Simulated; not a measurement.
# ZrSc2: one candidate of a structure search

Aim: relax a trial structure of ZrSc2 and see where it ends.

Computed with an electronic-structure code (DFT PBE, scalar-relativistic, plane waves, PAW, unless a step's input says otherwise).

## 1. The system as given

The structure is cubic, space group Fd-3m (No. 227). The conventional cell has a = 8.201 Å, b = 8.201 Å, c = 8.201 Å, α = 90.00°, β = 90.00°, γ = 90.00°. Around Zr (site symmetry -43m) lie 12 Sc at 3.40 Å and 4 Zr at 3.55 Å. Around Sc (site symmetry -3m) lie 6 Sc at 2.90 Å.

Structure file:

```xyz
6
Lattice="0.0000 4.1007 4.1007 4.1007 0.0000 4.1007 4.1007 4.1007 0.0000" Properties=species:S:1:pos:R:3 pbc="T T T"
Zr    4.1007    4.1007    4.1007
Zr    6.1510    6.1510    6.1510
Sc    1.0252    1.0252    1.0252
Sc    1.0252    3.0755    3.0755
Sc    3.0755    3.0755    1.0252
Sc    3.0755    1.0252    3.0755
```

Recipe of the guess: species swapped into a database cell of GdMg2 (Fd-3m, No. 227), with Zr on the Gd sites and Sc on the Mg sites. Its size is a rough estimate.

## 2. The guess as it stands, on a coarse mesh

input.yaml reads:

```yaml
crystal:
  lattice:
    - [0.0, 4.10067452, 4.10067452]
    - [4.10067452, 0.0, 4.10067452]
    - [4.10067452, 4.10067452, 0.0]
  atoms:
    - { symbol: Zr, position: [0.5, 0.5, 0.5] }
    - { symbol: Zr, position: [0.75, 0.75, 0.75] }
    - { symbol: Sc, position: [0.125, 0.125, 0.125] }
    - { symbol: Sc, position: [0.625, 0.125, 0.125] }
    - { symbol: Sc, position: [0.125, 0.125, 0.625] }
    - { symbol: Sc, position: [0.125, 0.625, 0.125] }
basis:
  ecutwfc: 420
kpoints:
  mp_grid: { grid: [4, 4, 4] }
hamiltonian:
  xc: pbe
scf:
  occupations: { method: gaussian, width: 0.1 }
  lower_state_search: "off"
output:
  forces: true
  stress: true
  eigenvalues: true
```

Started as:

```sh
dft run input.yaml --threads 1 --pin off --max-ram 2048MiB --backend cpu --events-out ev --progress --plain --runs-dir out
```

The log of the run (excerpt; [...] marks lines left out):

```text
Warning: RAYON_NUM_THREADS=1 ignored (pool sized by the plan → 1); use --threads N
[...]
Pseudopotentials: kind: paw
Pseudopotential: Zr, paw, valence charge 12, recommended cutoff 420 eV (normal), Zr.paw
Pseudopotential: Sc, paw, valence charge 11, recommended cutoff 420 eV (normal), Sc.paw
Functional definition: PBE
[...]
Crystal: 6 atoms, lattice volume = 137.910 Å³
Basis set: ecut = 420 eV, 2733 PW (Γ), exchange–correlation on 80×80×80 points (8 copies of the dense FFT grid, shifted against one another)
Bands: 41, of which v1, the nominal top of the filled ones, is band 34 counted from 1 (33 counted from 0)
Symmetry: 48 space group operations
Space group: Fd-3m (ITA 227), of the structure as read, at distance tolerance 5.2e-5 Å
[...]
SCF converged after 7 iterations
Free energy (F): -16908.562104 eV
[...]
E sigma→0 (E₀):  -16908.519532 eV
Entropy (-TS):   -0.085144 eV (-14.191 meV/atom)
Fermi energy:    11.308110 eV
[...]
--- Forces (eV/Å), atoms counted from 1 ---
  atom   1  Zr    -0.00000000     0.00000000    -0.00000000
  atom   2  Zr    -0.00000000     0.00000000    -0.00000000
  atom   3  Sc     0.00000000     0.00000000    -0.00000000
  atom   4  Sc     0.00000000    -0.00000000    -0.00000000
  atom   5  Sc     0.00000000     0.00000000    -0.00000000
  atom   6  Sc     0.00000000    -0.00000000    -0.00000000
[...]
--- Stress (GPa, compression-positive) ---
        3.475415      -0.000000      -0.000000
       -0.000000       3.475415      -0.000000
       -0.000000       0.000000       3.475415
  P = ⅓ Tr σ = 3.4754 GPa (34.754 kbar)
--- Band table (eV; the first three rows and the last of 8) ---
[...]
```

It took 1.8 s on 1 thread of Intel Xeon 6975P-C (Granite Rapids), shared host; peak memory 0.46 GiB.

The probe gives pressure 3.5 GPa, largest force 0.00 eV/Å, gap on this mesh none (metal). The coarse relaxation is skipped.

## 3. Spin check on a coarse mesh

input.yaml reads:

```yaml
crystal:
  lattice:
    - [0.0, 4.10067452, 4.10067452]
    - [4.10067452, 0.0, 4.10067452]
    - [4.10067452, 4.10067452, 0.0]
  atoms:
    - { symbol: Zr, position: [0.5, 0.5, 0.5], spin: 1.0 }
    - { symbol: Zr, position: [0.75, 0.75, 0.75], spin: 1.0 }
    - { symbol: Sc, position: [0.125, 0.125, 0.125], spin: 1.0 }
    - { symbol: Sc, position: [0.625, 0.125, 0.125], spin: 1.0 }
    - { symbol: Sc, position: [0.125, 0.125, 0.625], spin: 1.0 }
    - { symbol: Sc, position: [0.125, 0.625, 0.125], spin: 1.0 }
basis:
  ecutwfc: 420
kpoints:
  mp_grid: { grid: [4, 4, 4] }
hamiltonian:
  xc: pbe
scf:
  occupations: { method: gaussian, width: 0.1 }
  lower_state_search: "off"
output:
  forces: true
  stress: true
  eigenvalues: true
  populations: true
magnetization:
  spin_polarized: true
```

Started as:

```sh
dft run input.yaml --threads 1 --pin off --max-ram 2048MiB --backend cpu --events-out ev --progress --plain --runs-dir out
```

The log of the run (excerpt; [...] marks lines left out):

```text
[...]
SCF converged after 15 iterations
Magnetization: 4.9653 μB (36.4827 up, 31.5173 down)
Absolute magnetization: 4.9653 μB (∫|ρ↑−ρ↓|, with the PAW one-centre terms)
Spin contamination: 0.0295 ħ² per cell (⟨S²⟩ above its minimum at these occupations)
[...]
       -0.000000      -0.000000       5.131965
  P = ⅓ Tr σ = 5.1320 GPa (51.320 kbar)
--- Band table (eV; the first three rows and the last of 16) ---
[...]
--- Löwdin populations: 6 sites ---
  site symbol       q [e]    m [muB]
     0     Zr     11.8943     1.4242
     1     Zr     11.8943     1.4242
     2     Sc     10.8849     0.4228
     3     Sc     10.8849     0.4228
     4     Sc     10.8849     0.4228
     5     Sc     10.8849     0.4228
  spilling = 0.009879 (of n_electrons = 68.000000)
```

It took 6.3 s on 1 thread of Intel Xeon 6975P-C (Granite Rapids), shared host; peak memory 0.51 GiB.

Site by site:

```csv
atom,moment in the atom's sphere (μB),Löwdin electrons
Zr1,1.00,11.89
Zr2,1.00,11.89
Sc3,0.25,10.88
Sc4,0.25,10.88
Sc5,0.25,10.88
Sc6,0.25,10.88
```

The Löwdin counts miss 0.67 of the 68 electrons, which the atomic orbitals do not span, so they are no charges.

The same cell is solved with trial moments on Sc and Zr. The largest site moment that stays is 1.00 μB and the cell's total 4.97 μB. The workflow keeps spin only above 0.25 μB on a site, so spin is kept from here on.

[end of part 1 of 4]
